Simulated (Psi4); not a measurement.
# UM06-L/def2-TZVP (core potential, sweep point 3) run of CaI (SMILES [Ca][I])

Aim: the energy change on altering one bond length of CaI at UM06-L/def2-TZVP (core potential, sweep point 3), from 2 runs. 

The calculation is run with Psi4 1.11.

6 further runs of the same task are left out: 6 that didn't finish.

### 1 The molecule

CaI: 2 atoms, total charge 0, spin state doublet. SMILES: `[Ca][I]`. The shape is that of a PBE0-D4/def2-TZVP optimisation.

Bond lengths: Ca1–I2 2.825 Å.

### 2 The energy at UM06-L/def2-TZVP (core potential, sweep point 3)

Input file cai.in:

```
memory 1600 MB

molecule m {
  0 2
  Ca     0.00000000     0.00000000     0.09671618
  I      0.00000000     0.00000000     5.43489013
  units bohr
  symmetry c1
}

set {
  basis                def2-TZVP
  reference            uks
  puream               true
  scf_type             pk
  dft_radial_points    99
  dft_spherical_points 590
  maxiter              150
  level_shift          0.3
  level_shift_cutoff   1e-09
  d_convergence        1e-06
}

energy('m06-l')
```

Command:

```sh
psi4 cai.in cai.out -n 1
```

cai.out:

```text
[...]
    !!!  WARNING: ECP capability is in beta. Please check occupations closely.  !!!
[...]
  Running in c1 symmetry.
[...]
  Nuclear repulsion =   93.664988193200401
[...]
  Multiplicity = 2
[...]
  Nalpha       = 23
  Nbeta        = 22
[...]
    Number of basis functions: 86
[...]
   @UKS iter   1:  -975.12413158155186   -2.14125e+00   1.06128e-02 DIIS/ADIIS/SHIFT
[...]
   @UKS iter  53:  -975.49037711883580   -2.43335e-08   7.97560e-07 DIIS/SHIFT
[...]
   @S^2 Observed:                7.551404621E-01
[...]
    Orbital Energies [Eh]
    ---------------------
    Alpha Occupied:
       1A   -144.990365     2A    -15.375117     3A    -12.451969
       4A    -12.451969     5A    -12.450365     6A     -6.715919
       7A     -4.745584     8A     -4.744966     9A     -4.744966
      10A     -1.820090    11A     -1.819612    12A     -1.819612
      13A     -1.819021    14A     -1.819021    15A     -1.789047
      16A     -1.064385    17A     -1.064385    18A     -1.058132
      19A     -0.601822    20A     -0.248582    21A     -0.220046
      22A     -0.220046    23A     -0.137592
    Alpha Virtual:
      24A      0.236680    25A      0.236680    26A      0.236868
[...]
  @UKS Final Energy:  -975.49037711883580
   => Energetics <=
    Nuclear Repulsion Energy =             93.6649881932004007
    One-Electron Energy =               -1633.1515158350889578
    Two-Electron Energy =                 622.5103665537604911
    DFT Exchange-Correlation Energy =     -58.5142160307076793
    Empirical Dispersion Energy =           0.0000000000000000
    VV10 Nonlocal Energy =                  0.0000000000000000
    Total Energy =                       -975.4903771188357950
[...]
 Multipole Moments:
 ------------------------------------------------------------------------------------
     Multipole            Electronic (a.u.)      Nuclear  (a.u.)        Total (a.u.)
 ------------------------------------------------------------------------------------
 L = 1.  Multiply by 2.5417464519 to convert [e a0] to [Debye]
 Dipole X            :          0.0000963            0.0000000            0.0000963
 Dipole Y            :         -0.0000024            0.0000000           -0.0000024
 Dipole Z            :         47.6785582          -49.2342901           -1.5557319
 Magnitude           :                                                    1.5557319
[...]
```

Wall time 39 s (1 thread of Intel Xeon at 2.70GHz, shared host); peak memory 0.85 GiB.

### 3 The distorted shape at the same level

Input file calc.inp:

```
memory 1600 mb

molecule {
  0 2
  Ca     0.00000000     0.00000000    -2.57244638
  I      0.00000000     0.00000000     5.43489013
  units bohr
  symmetry c1
}

set {
  basis def2-TZVP
  reference uks
  puream true
  scf_type pk
  dft_radial_points 99
  dft_spherical_points 590
  maxiter 100
}

result = energy('m06-l')
print_variables()
```

Command:

```sh
psi4 -i calc.inp -o calc.out -n 1
```

calc.out:

```text
[...]
    !!!  WARNING: ECP capability is in beta. Please check occupations closely.  !!!
[...]
  Running in c1 symmetry.
[...]
  Nuclear repulsion =   62.442736030335759
[...]
  Multiplicity = 2
[...]
  Nalpha       = 23
  Nbeta        = 22
[...]
    Number of basis functions: 86
[...]
   @UKS iter   1:  -975.00164985072911   -2.19764e+00   1.08228e-02 ADIIS/DIIS
[...]
   @UKS iter  46:  -975.43209233399944   -1.88088e-07   9.54225e-07 DIIS
[...]
   @S^2 Observed:                7.665053060E-01
[...]
    Orbital Energies [Eh]
    ---------------------
    Alpha Occupied:
       1A   -145.063681     2A    -15.449817     3A    -12.526227
       4A    -12.526226     5A    -12.525837     6A     -6.679307
       7A     -4.712922     8A     -4.706299     9A     -4.706299
      10A     -1.857545    11A     -1.786307    12A     -1.784537
      13A     -1.784536    14A     -1.779119    15A     -1.779116
      16A     -1.130388    17A     -1.130388    18A     -1.126256
      19A     -0.557785    20A     -0.202646    21A     -0.176345
      22A     -0.173865    23A     -0.173865
    Alpha Virtual:
      24A     -0.110031    25A     -0.110031    26A     -0.108203
[...]
  @UKS Final Energy:  -975.43209233399944
   => Energetics <=
    Nuclear Repulsion Energy =             62.4427360303357588
    One-Electron Energy =               -1570.3713812667617731
    Two-Electron Energy =                 590.9154371302744266
    DFT Exchange-Correlation Energy =     -58.4188842278478049
    Empirical Dispersion Energy =           0.0000000000000000
    VV10 Nonlocal Energy =                  0.0000000000000000
    Total Energy =                       -975.4320923339994351
[...]
 Multipole Moments:
 ------------------------------------------------------------------------------------
     Multipole            Electronic (a.u.)      Nuclear  (a.u.)        Total (a.u.)
 ------------------------------------------------------------------------------------
 L = 1.  Multiply by 2.5417464519 to convert [e a0] to [Debye]
 Dipole X            :         -0.0000007            0.0000000           -0.0000007
 Dipole Y            :         -0.0000424            0.0000000           -0.0000424
 Dipole Z            :         69.7936852          -73.8521323           -4.0584471
 Magnitude           :                                                    4.0584471
[...]
```

Run time: 32 s. Hardware: 1 thread of Intel Xeon at 2.70GHz, shared host; peak memory 0.81 GiB.

### 4 Outcome

At UM06-L/def2-TZVP (core potential, sweep point 3):

```
                                                          quantity          value
                                         first shape: total energy  -975.49038 Eh
                                        first shape: dipole moment         3.95 D
                   first shape: HOMO energy (highest over α and β)       -3.74 eV
                                                 first shape: ⟨S²⟩          0.755
                                     distorted shape: total energy  -975.43209 Eh
                                    distorted shape: dipole moment        10.32 D
               distorted shape: HOMO energy (highest over α and β)       -4.65 eV
                distorted shape: LUMO energy (lowest over α and β)       -4.28 eV
                                             distorted shape: ⟨S²⟩          0.767
energy change with the Ca1–I2 bond stretched from 2.825 to 4.237 Å       1.586 eV
```

In words: With the Ca1–I2 bond stretched from 2.825 to 4.237 Å the energy rises by 1.59 eV (153 kJ/mol). The first shape isn't relaxed at this level, so the change isn't measured from a minimum.
